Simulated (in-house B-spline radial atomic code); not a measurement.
**U²³⁺: Hartree-Fock with and without relativity**

How do the shells of U²³⁺ move when the Schrödinger Hamiltonian gives way to Dirac's?

Method: Hartree-Fock averaged over the configuration, non-relativistic (point nucleus) and Dirac-Coulomb (finite nucleus); spherical all-electron atom at the radial basis limit. Code: in-house B-spline radial atomic code version 1.

## (1) The atom as given

| Item | Value |
| --- | --- |
| element | uranium (Z = 92) |
| charge | +23 |
| electrons | 69 |
| configuration | [Xe] 4f14 5d1 |
| nucleus | point (non-relativistic run); Fermi, rms radius 5.857 fm (Dirac runs) |

The outer shells:

[Xe] 4f14 5d1
```
[Xe] core
4f [↑↓][↑↓][↑↓][↑↓][↑↓][↑↓][↑↓]
5d [↑ ][  ][  ][  ][  ]
```

The boxes draw the filling by Hund's rule, which heavy ions in jj coupling don't follow; these runs average over all states of the configuration.

## (2) Non-relativistic run

The run's settings:

```ini
Z = 92
electrons = 69.0
configuration = [Xe] 4f14 5d1
hamiltonian = nr
method = hf
spin_polarised = False
```

## (3) Dirac-Coulomb run

The run's settings:

```ini
Z = 92
electrons = 69.0
configuration = [Xe] 4f14 5d1
hamiltonian = dirac
method = hf
spin_polarised = False
nucleus = fermi
rms_radius = 5.8571
mass_number = 238
atomic_mass = 238.050786936
speed_of_light = 137.035999084
```

## (4) Dirac-Coulomb run in the lowest jj configuration, 1s2 2s2 2p6 3s2 3p6 3d10 4s2 4p6 4d10 4f14 5s2 5p6 5d-1

In configurations, a minus sign after the shell means j = l − 1/2 and a plus sign j = l + 1/2; the count of electrons follows.

The settings differ from step 3 so:

```diff
@@ -2,3 +2,3 @@
 electrons = 69.0
-configuration = [Xe] 4f14 5d1
+configuration = 1s2 2s2 2p6 3s2 3p6 3d10 4s2 4p6 4d10 4f14 5s2 5p6 5d-1
 hamiltonian = dirac
```

Before running: How much does each shell's level and mean radius change with the Dirac Hamiltonian, and the total energy?

**Answer**, as computed:

Levels and radii; the Dirac values are averaged over j with the occupations as weights.

| shell | ε non-rel. (eV) | ε Dirac (eV) | <r> non-rel. (bohr) | <r> Dirac (bohr) | change of <r> (%) |
| --- | --- | --- | --- | --- | --- |
| 1s | -101686.7 | -116994.1 | 0.01644 | 0.01366 | -16.90 |
| 2s | -18258.6 | -22487.9 | 0.06875 | 0.05652 | -17.79 |
| 2p | -17662.8 | -19123.9 | 0.05803 | 0.05262 | -9.34 |
| 3s | -5069.60 | -6163.56 | 0.1709 | 0.1469 | -14.02 |
| 3p | -4778.72 | -5201.25 | 0.1622 | 0.1503 | -7.35 |
| 3d | -4242.42 | -4217.41 | 0.1407 | 0.1383 | -1.74 |
| 4s | -1703.33 | -2005.41 | 0.3619 | 0.3187 | -11.94 |
| 4p | -1567.07 | -1680.01 | 0.3613 | 0.3399 | -5.92 |
| 4d | -1314.42 | -1306.45 | 0.3574 | 0.3542 | -0.91 |
| 5s | -742.05 | -828.46 | 0.7095 | 0.6400 | -9.80 |
| 5p | -679.66 | -710.72 | 0.7288 | 0.6950 | -4.63 |
| 4f | -966.86 | -932.22 | 0.3420 | 0.3474 | +1.59 |
| 5d | -582.06 | -579.48 | 0.7685 | 0.7666 | -0.26 |

**Reading.** The Dirac run lies -2387.28 hartree (-9.4 %) from the non-relativistic one; the finite nucleus has a part in that. First-order perturbation theory (mass-velocity plus Darwin) gives -1838.18 hartree, which is 77 % of the full shift. Averaged over j, the 2s shell contracts most (-17.79 %), while 4f expands by 1.59 %, being screened better by the contracted inner s and p shells. Spin-orbit coupling splits the 5d level by 11.152 eV and the 2p level by 3832.29 eV. The lowest jj configuration lies 6.694 eV below the average over the whole configuration. Breit terms add 36.5 hartree and QED terms 25.9 hartree.

Time and hardware: 3 timed runs behind this took 0.11 to 1.3 s of wall time each, on one thread (processor not recorded).
